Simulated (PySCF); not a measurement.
# C4H4NO2−: a tour of settings, part 2 of 2

PySCF 2.14.0. Atoms count from 0.

### Step 6. J couplings: PBE0/6-31++G**

Job settings and geometry (Å):

```
{"job": {"kind": "j", "xc": "PBE0", "basis": "6-31++G**"}, "charge": -1, "multiplicity": 1}
C      0.501468     1.143829    -1.007370
C      0.091748     0.175018    -0.190674
C     -0.460985     0.511139     1.118758
N     -0.892731    -0.268841     2.013766
C      0.211081    -1.322406    -0.651137
O     -0.187536    -2.180714     0.154852
O      0.692772    -1.489139    -1.777206
H      0.446330     2.196583    -0.748245
H      0.909666     0.894311    -1.974137
H     -0.502451     1.587012     1.345100
H     -0.803938    -1.244122     1.690329
```

Method: PBE0/6-31++G** indirect spin-spin coupling, non-relativistic, gas phase.

Output:

```text
coarse grid: 10064 points
cycle   1  E = -359.5117544744  dE =  1.144e+00  |g| = 1.044e+00  |ddm| = 5.203e+00
cycle   2  E = -357.6329223645  dE =  1.879e+00  |g| = 2.537e+00  |ddm| = 5.914e+02
cycle   3  E = -359.6840114686  dE = -2.051e+00  |g| = 4.383e-01  |ddm| = 5.903e+02
cycle   4  E = -359.7347883981  dE = -5.078e-02  |g| = 1.805e-01  |ddm| = 1.766e+00
cycle   5  E = -359.7390338985  dE = -4.246e-03  |g| = 1.286e-01  |ddm| = 7.942e-01
cycle   6  E = -359.7426786664  dE = -3.645e-03  |g| = 2.954e-02  |ddm| = 5.953e-01
cycle   7  E = -359.7428124665  dE = -1.338e-04  |g| = 1.563e-02  |ddm| = 1.515e-01
cycle   8  E = -359.7428685134  dE = -5.605e-05  |g| = 1.789e-03  |ddm| = 4.267e-02
cycle   9  E = -359.7428692780  dE = -7.646e-07  |g| = 6.350e-04  |ddm| = 1.112e-02
final grid: 99728 points
cycle  10  E = -359.6812536100  dE = -1.617e-05  |g| = 9.802e-03  |ddm| = 1.547e-01
cycle  11  E = -359.6812264471  dE =  2.716e-05  |g| = 1.541e-02  |ddm| = 7.714e-02
cycle  12  E = -359.6812737315  dE = -4.728e-05  |g| = 1.234e-03  |ddm| = 4.367e-02
cycle  13  E = -359.6812740694  dE = -3.379e-07  |g| = 1.746e-04  |ddm| = 5.371e-03
cycle  14  E = -359.6812740727  dE = -3.321e-09  |g| = 1.377e-04  |ddm| = 9.346e-04
cycle  15  E = -359.6812740775  dE = -4.726e-09  |g| = 2.047e-05  |ddm| = 5.164e-04
cycle  16  E = -359.6812740775  dE = -6.935e-11  |g| = 1.338e-05  |ddm| = 1.176e-04
converged SCF energy = -359.6812740775

Indirect spin-spin couplings (Hz)
  i      j    bonds     total        FC       PSO       DSO        SD
  0 C    1 C    1     88.967    96.773    -8.012     0.206         -
  0 C    2 C    2     -1.837    -1.866     0.035    -0.006         -
  0 C    3 N    3     -5.177    -2.875    -0.530     0.042    -1.813
  0 C    4 C    2     -0.551    -0.646     0.063     0.032         -
  0 C    5 O    3     -1.458    -0.699    -0.815     0.056         -
  0 C    6 O    3     -1.016    -1.263     0.252    -0.005         -
  0 C    7 H    1    157.035   156.211     0.128     0.696         -
  0 C    8 H    1    174.748   174.158    -0.124     0.715         -
  0 C    9 H    3      3.486     3.682    -0.251     0.054         -
  0 C   10 H    4     -2.208    -2.418     0.549    -0.339         -
  1 C    2 C    1     61.951    63.684    -2.026     0.293         -
  1 C    3 N    2      3.484     3.450    -0.555     0.017     0.572
  1 C    4 C    1     63.546    63.919    -0.749     0.375         -
  1 C    5 O    2     -7.152    -5.578    -1.570    -0.005         -
  1 C    6 O    2     -7.324    -6.689    -0.635    -0.000         -
  1 C    7 H    2     -5.792    -3.769    -1.629    -0.394         -
  1 C    8 H    2     -7.211    -5.188    -1.717    -0.305         -
  1 C    9 H    2      9.046     9.527    -0.365    -0.117         -
  1 C   10 H    3     10.649    10.670    -0.251     0.229         -
  2 C    3 N    1    -15.556   -20.952     7.212    -0.060    -1.757
  2 C    4 C    2      1.922     1.965    -0.102     0.058         -
  2 C    5 O    3      1.095     0.864     0.237    -0.005         -
  2 C    6 O    3     -0.479    -0.411    -0.111     0.044         -
  2 C    7 H    3      8.096     8.107    -0.126     0.115         -
  2 C    8 H    3     11.812    11.974     0.262    -0.425         -
  2 C    9 H    1    165.587   164.945    -0.398     1.040         -
  2 C   10 H    2    -10.476    -7.576    -2.468    -0.432         -
  3 N    4 C    3     -0.136    -0.218     0.082    -0.002     0.003
  3 N    5 O    4      0.568     1.261    -0.547     0.007    -0.152
  3 N    6 O    4     -0.155     0.044    -0.049    -0.019    -0.130
  3 N    7 H    4      0.999     1.180    -0.256     0.126    -0.051
  3 N    8 H    4      1.212     1.165    -0.134     0.164     0.016
  3 N    9 H    2     -6.088    -7.501     1.351     0.201    -0.139
  3 N   10 H    1    -61.148   -60.619    -0.145    -0.299    -0.085
  4 C    5 O    1      8.729    -0.290     9.170    -0.151         -
  4 C    6 O    1      8.530    -0.502     9.176    -0.144         -
  4 C    7 H    3      7.294     7.440     0.186    -0.332         -
  4 C    8 H    3      4.433     4.521    -0.244     0.156         -
  4 C    9 H    3      4.961     5.083     0.170    -0.292         -
  4 C   10 H    4     -0.517    -0.342    -0.492     0.317         -
  5 O    7 H    4     -0.674    -0.419    -0.472     0.216         -
  5 O    9 H    4     -1.195    -1.333    -0.074     0.212         -
  5 O   10 H    5      5.302     5.087     0.740    -0.525         -
  6 O    7 H    4      0.169     0.235    -0.263     0.197         -
  6 O    8 H    4      0.267     0.450     0.024    -0.208         -
  6 O    9 H    4     -0.964    -1.086    -0.078     0.200         -
  6 O   10 H    5      0.312     0.101     0.050     0.161         -
  7 H    8 H    2     -1.252    -0.499     2.504    -3.257         -
  7 H    9 H    4     -0.328    -0.883    -1.098     1.653         -
  7 H   10 H    5      0.510     0.937     0.955    -1.382         -
  8 H    9 H    4     -1.458    -0.872     1.029    -1.615         -
  8 H   10 H    5      0.654     1.009     0.892    -1.247         -
  9 H   10 H    3     21.110    22.976     1.982    -3.849         -
```

It took 17 s on 1 thread of Arm Neoverse V1, shared host; peak memory 0.75 GiB.

This basis has no tight s functions, so the Fermi-contact terms are rough.

In short: J(C0,H8) 174.7 Hz, J(C2,H9) 165.6 Hz, J(C0,H7) 157.0 Hz.

### Step 7. Run by run: NMR shifts

Isotropic shieldings (ppm) of some atoms, chosen among heavy atoms and hydrogens apart, with basis size and wall time:

```csv
run,C2,C1,C0,H8,H7,N3,O6,functions,time
PBE0/pcSseg-1,12.2,36.2,58.9,25.27,26.98,-110.6,3.6,139,14 s
LC-wPBE/6-31G-J,20.8,44.5,65.7,26.48,28.18,-113.9,-8.5,100,16 s
```

### Step 8. Side by side: spin-spin couplings

Couplings (Hz), with basis size and wall time:

```csv
run,C0–H8,C2–H9,C0–H7,C0–C1,C1–C2,C1–C4,N3–H10,functions,time
OLYP/def2-SVP,211.5,192.7,187.8,178.4,104.3,95.3,-59.1,118,13 s
PBE0/6-31++G**,174.7,165.6,157.0,89.0,62.0,63.5,-61.1,150,17 s
```

### Step 9. Outcome

What follows sums up all 2 parts.

| quantity | value |
| --- | --- |
| ¹³C shifts against TMS (PBE0/pcSseg-1) | 174.7, 166.3, 150.8, 128.0 ppm |
| ¹H shifts against TMS (PBE0/pcSseg-1) | 13.66, 8.25, 6.45, 4.74 ppm |
| ¹⁵N shifts against NH3 (PBE0/pcSseg-1) | 378.3 ppm |
| ¹⁷O shifts against H2O (PBE0/pcSseg-1) | 332.5, 326.4 ppm |
| lowest singlet (PBE0/def2-SVPD) | 3.33 eV (372 nm), f = 0.000 |
| brightest single state of those computed | state 5, 5.47 eV, f = 0.013 |
| lowest triplet | 3.07 eV |
| largest coupling of the table (OLYP/def2-SVP) | ¹J(C,H) C0–H8, 211.5 Hz |
| range of the shielding of O6 | -8.5 to 3.6 ppm |
| range of J(C0,H8), mean over like pairs | 174.7 to 211.5 Hz |

What this shows: Single values in the summary come from the first sound run of each kind (PBE0/pcSseg-1; PBE0/def2-SVPD; OLYP/def2-SVP), which need not be the best level. At PBE0/pcSseg-1: The largest span, 672 ppm, is at N3, where the paramagnetic term is -440 ppm. The lowest singlet, at 3.33 eV, is HOMO→LUMO 0.93 and is dark; of the 6 states computed, the strongest absorption comes from state 5 at 5.47 eV. The lowest triplet lies 0.26 eV below the lowest singlet (triplets in Tamm-Dancoff, singlets in full TDDFT). The lowest singlet lies above −ε(HOMO); no detachment energy was computed, so the anion's states may not be bound. Of the pairs tabulated at OLYP/def2-SVP, C0–H8 couples most strongly (211.5 Hz; Fermi contact 210.9 Hz). Couplings across rotatable bonds belong to this one conformer; where others are populated, the observed values are averages. Across the 2 runs the shielding of O6 moves most, between -8.5 (LC-wPBE/6-31G-J) and 3.6 ppm (PBE0/pcSseg-1). The coupling C0–H8, as a mean over pairs of its kind, runs from 174.7 Hz (PBE0/6-31++G**) to 211.5 Hz (OLYP/def2-SVP). Couplings from bases without tight functions are rough. At OLYP/def2-SVP the HOMO lies above zero (+0.44 eV), as often for anions in the gas phase: self-interaction error lifts it, or the electron is held by the finite basis alone; counter-ions and solvent are missing.
